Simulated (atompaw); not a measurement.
# Au: generating and testing a PAW (atompaw) potential

Aim: build the potential from the settings below, then test how well it stands in for the atom: scattering, ghost states and the plane-wave cutoff that it needs.

Method: atompaw 4.2.0.5, PBE, scalar-relativistic.

## (1) The design

Typed settings, in words:

| Item | Value |
| --- | --- |
| element | gold (Au, Z = 79) |
| type | PAW |
| frozen core | [Kr] 4d10 4f14 5s2 |
| valence charge | 17 |
| reference configuration | 5p6 5d10 6s1 6p0 |
| partial waves | 6s (bound); 6s channel at 0.9 Ry; 5p (bound); 6p (bound, empty); 5d (bound); 5d channel at 0.4 Ry |
| local potential | vpsmatchnc scheme with l = 3 at 0.5 Ry, radius 2.45 bohr |
| core correction | smooth core density matched at 2.15 bohr |
| augmentation charge | gaussian compensation charge, radius 1.85 bohr; PAW radius 2.50 bohr; waves and projectors: bloechl |

## (2) Generation

Input file Au.input:

```
Au 79
GGA-PBE scalarrelativistic loggrid 2001 logderivrange -6 5 276
6 6 5 4 0 0
6 0 1
6 1 0
0 0 0
c
c
c
c
c
v
c
c
c
v
v
c
c
v
c
2
2.50 1.85 2.45 2.15
y
0.9
n
n
y
0.4
n
bloechl gaussian
3 0.5 vpsmatchnc
PWSCFOUT
UPFDX 0.0125d0 UPFXMIN -7.d0 UPFZMESH 79.d0
END
```

The run is started by

```sh
$ atompaw < Au.input > Au.log
```

The output, the file Au (summary file):

```text
 Completed calculations for Au (AE)

 Exchange-correlation type: GGA, Perdew-Burke-Ernzerhof

 Radial integration grid is logarithmic 
 r0 =   8.6915222E-05 h =   6.8663025E-03   n =      2001 rmax =   8.0000000E+01

 Scalar relativistic calculation

 AEatom converged in  36 iterations
   nz     =  79.00
   delta  =       2.154608752020E-15

 All Electron Orbital energies:         
  n  l      occupancy      energy
  1  0      2.0000000E+00 -5.9378521E+03
  2  0      2.0000000E+00 -1.0476448E+03
  3  0      2.0000000E+00 -2.4726992E+02
  4  0      2.0000000E+00 -5.3670024E+01
  5  0      2.0000000E+00 -7.9649805E+00
  6  0      1.0000000E+00 -4.2352027E-01
  2  1      6.0000000E+00 -9.0553555E+02
  3  1      6.0000000E+00 -2.0605964E+02
  4  1      6.0000000E+00 -4.0160219E+01
  5  1      6.0000000E+00 -4.3939233E+00
  6  1      0.0000000E+00 -5.6578727E-02
  3  2      1.0000000E+01 -1.6208668E+02
  4  2      1.0000000E+01 -2.3953048E+01
  5  2      1.0000000E+01 -5.0546820E-01
  4  3      1.4000000E+01 -5.9623463E+00

 Total energy
   Total                    :   -38023.74227563387831

 ---
 Completed calculations for Au (SC)

 Exchange-correlation type: GGA, Perdew-Burke-Ernzerhof

 Radial integration grid is logarithmic 
 r0 =   8.6915222E-05 h =   6.8663025E-03   n =      2001 rmax =   8.0000000E+01

 Scalar relativistic calculation

 SCatom converged in   3 iterations
   nz     =  79.00
   delta  =       1.717620128585E-17

 Valence Electron Orbital energies:         
  n  l      occupancy      energy
   6  0      1.0000000E+00 -4.2352028E-01
   5  1      6.0000000E+00 -4.3939233E+00
   6  1      0.0000000E+00 -5.6578725E-02
   5  2      1.0000000E+01 -5.0546820E-01

 Total energy
   Total                    :   -38023.74227563667228
   Valence                  :     -898.59354154551170

 PAW parameters: 
       lmax =            2
         rc =    2.5127471791535516     
        irc =         1497
   rc_shape =    1.8575290479498390     
    rc_vloc =    2.4615150165543400     
    rc_core =    2.1604409662260693     
   Vloc: VPS match (norm-conservation) with l= 3;e=   5.0000E-01
   Projector type: Bloechl + Gram-Schmidt ortho.
   Gaussian compensation charge shape with gausstol =   1.0000E-04

 Number of basis functions     6
 No.   n  nodes  l      Energy         Cp coeff         Occ
  1    6    5    0   -0.4235203E+00 -0.1467510E+02  0.1000000E+01
  2  999    6    0    0.9000000E+00 -0.6607984E+01  0.0000000E+00
  3    5    3    1   -0.4393923E+01  0.2975811E+00  0.6000000E+01
  4    6    4    1   -0.5657872E-01 -0.1333547E+01  0.0000000E+00
  5    5    2    2   -0.5054682E+00  0.9626932E+00  0.1000000E+02
  6  999    3    2    0.4000000E+00  0.1054613E+01  0.0000000E+00

 Eigenvalues of overlap operator (in the basis of projectors):
    1        9.53475610E-03
    2        1.22008438E-01
    3        3.84270246E-01
    4        6.57945456E-01
    5        1.82496349E+00
    6        1.41871120E+01

 Orbital leakage outside PAW augmentation regions
   orb  is_core?  %out_of_sphere
   1 0    T           0.00
   2 0    T           0.00
   3 0    T           0.00
   4 0    T           0.00
   5 0    T           0.02
   6 0    F          57.41
   2 1    T           0.00
   3 1    T           0.00
   4 1    T           0.00
   5 1    F           0.26
   6 1    F          91.01
   3 2    T           0.00
   4 2    T           0.00
   5 2    F          10.99
   4 3    T           0.00

 Summary of PAW energies
   Total valence energy     :   -898.59354950040017
   Smooth energy            :    192.75059904949546
   One center               :  -1091.34414854989564
   Smooth kinetic           :     88.43573547054285
   Vloc energy              :     27.35391791132851
   Smooth exch-corr         :    -24.17380560007220
   One-center xc            :   -700.39054094196786

  Detected negative values for pseudo core + nhat
    which may cause trouble 
  Please try reducing rc_core and or adjusting compensation charge shape
```

Run time: 15 s. Hardware: 1 thread, shared host.

Partial waves on a coarse radial grid (AE all-electron, PS pseudo):

```csv
r (bohr),6p AE,6p PS,6s AE,6s PS
0.096,-0.0412,-0.0085,-0.0653,0.0899
0.192,-0.0227,-0.0324,-0.0371,0.1756
0.288,0.0846,-0.0668,0.1802,0.2537
0.385,0.0889,-0.1055,0.1442,0.3220
0.481,0.0200,-0.1410,-0.0312,0.3780
0.577,-0.0618,-0.1675,-0.1965,0.4223
0.673,-0.1243,-0.1815,-0.2889,0.4558
0.769,-0.1579,-0.1813,-0.3029,0.4803
0.865,-0.1643,-0.1674,-0.2559,0.4979
0.962,-0.1490,-0.1415,-0.1687,0.5109
1.058,-0.1188,-0.1070,-0.0623,0.5210
1.154,-0.0794,-0.0665,0.0502,0.5300
1.250,-0.0350,-0.0229,0.1594,0.5393
1.346,0.0111,0.0217,0.2599,0.5496
1.442,0.0568,0.0656,0.3488,0.5613
1.538,0.1008,0.1077,0.4251,0.5745
1.635,0.1427,0.1478,0.4894,0.5891
1.731,0.1812,0.1847,0.5411,0.6041
1.827,0.2166,0.2188,0.5818,0.6190
1.923,0.2488,0.2500,0.6128,0.6329
2.019,0.2779,0.2785,0.6352,0.6448
2.115,0.3040,0.3043,0.6501,0.6540
2.212,0.3276,0.3277,0.6586,0.6598
2.308,0.3484,0.3484,0.6615,0.6617
2.404,0.3667,0.3667,0.6598,0.6598
2.500,0.3828,0.3828,0.6541,0.6541
```

## (3) Scattering by logarithmic derivatives

Taken from the files of the generation run. The phase is arctan(r·u′/u) with u = r·R, unwrapped, with energies in Ry. A pole is an energy at which the radial function vanishes at the test radius. The pseudo phase is shifted by a multiple of π to meet the all-electron one at the reference energy. Levels narrower than the energy grid can be missing from the poles. n/a: a narrow level or a reset projector energy made the automatic matching unsafe. The last column is the largest difference on the grid between −1 and +1 Ry.

| channel | radius (bohr) | reference (Ry) | poles AE | poles PS | window around the reference with phases within 0.05 rad (Ry) | largest difference near zero (rad) |
| --- | --- | --- | --- | --- | --- | --- |
| s | 2.51 | -0.42 | 1.85 | 1.85 | n/a | n/a |
| p | 2.51 | -0.06 | -4.35, 3.69 | -4.35, 3.56 | the whole range | 0.004 |
| d | 2.51 | -0.51 | -0.10 | -0.10 | the whole range | 0.000 |

Phases (rad) along the scan:

```csv
E (Ry),p AE,p PS,d AE,d PS
-6.00,1.394,1.393,1.408,1.408
-5.52,1.382,1.381,1.401,1.401
-5.04,1.361,1.361,1.393,1.393
-4.56,1.254,1.254,1.384,1.384
-4.08,-1.731,-1.732,1.372,1.372
-3.60,-1.772,-1.772,1.358,1.358
-3.12,-1.796,-1.796,1.341,1.341
-2.64,-1.822,-1.822,1.317,1.317
-2.16,-1.853,-1.853,1.282,1.282
-1.68,-1.894,-1.895,1.222,1.222
-1.20,-1.954,-1.955,1.074,1.074
-0.72,-2.052,-2.052,0.044,0.044
-0.24,-2.235,-2.235,-1.488,-1.488
0.24,-2.656,-2.657,-1.690,-1.690
0.72,-3.509,-3.512,-1.788,-1.788
1.20,-4.140,-4.144,-1.881,-1.881
1.68,-4.405,-4.410,-2.006,-2.006
2.16,-4.535,-4.540,-2.233,-2.233
2.64,-4.612,-4.619,-2.762,-2.764
3.12,-4.665,-4.673,-3.662,-3.666
3.60,-4.706,-4.715,-4.183,-4.186
4.08,-4.740,-4.753,-4.402,-4.404
4.56,-4.771,-4.788,-4.515,-4.517
```

## (4) Plane-wave convergence, by spherical Bessel functions

This step uses the generator's waves and projectors in a separate script. Basis: spherical Bessel functions vanishing at 20 bohr, q² up to the cutoff; potential fixed at the reference.

All-electron valence levels (Ry): 6s -0.4235, 5p -4.3939, 6p -0.0566, 5d -0.5055. The lowest levels of each channel (Ry) by cutoff; the last column sums, over occupied levels, occupation times the distance from the level at 400 Ry. A positive value at high cutoff is not a bound level.

```csv
cutoff (Ry),s #1,s #2,p #1,p #2,d #1,f #1,Σ f·Δε (mRy)
8,-0.4237,0.0101,-2.4409,-0.0071,0.0364,0.1145,17137.5
12,-0.4238,0.0101,-3.3023,-0.0236,-0.1237,0.1145,10367.3
21,-0.4239,0.0096,-4.1300,-0.0454,-0.3960,0.1145,2678.7
30,-0.9434,-0.4232,-4.3416,-0.0539,-0.4753,0.1145,615.4
40,-1.7273,-0.4235,-4.3832,-0.0560,-0.5008,0.1145,111.3
50,-1.8797,-0.4235,-4.3921,-0.0564,-0.5046,0.1145,19.5
55,-1.8945,-0.4235,-4.3930,-0.0565,-0.5051,0.1145,9.3
70,-1.9060,-0.4235,-4.3938,-0.0565,-0.5054,0.1145,0.9
90,-1.9074,-0.4235,-4.3939,-0.0565,-0.5055,0.1145,0.0
400,-1.9075,-0.4235,-4.3939,-0.0565,-0.5055,0.1145,0.0
```

The sum stays within 10 mRy from 55 Ry and within 1 mRy from 70 Ry. The sum leaves out empty levels, which can need more. Ghost test: ghost state, bound below the all-electron valence or empty levels of the same l: s at -26.0 eV.

## (5) Outcome

| quantity | value |
| --- | --- |
| cutoffs for 10 and 1 mRy, occupied levels | 55 Ry and 70 Ry |
| bound ghosts | s at -25.95 eV |
| largest phase difference near zero energy, channels read | 0.004 rad |
| lowest eigenvalue of the overlap (Bessel basis) | 0.005 (s) |
| share of valence orbitals outside the PAW sphere | 6s 57 %, 5p 0 %, 6p 91 %, 5d 11 % |
| UPF file | not written |

In words: A bound ghost (s) makes it unfit for use: electrons can fall into a state that the atom doesn't have. The overlap operator is nearly singular (0.005). It counts as of middling hardness, with 55 Ry needed at the looser tolerance. Near zero energy the phases of the channels with partial waves that could be evaluated agree within 0.004 rad. The pseudo core plus compensation charge is negative at some radii, so no UPF file was written. All of this concerns the isolated atom, not yet a solid.
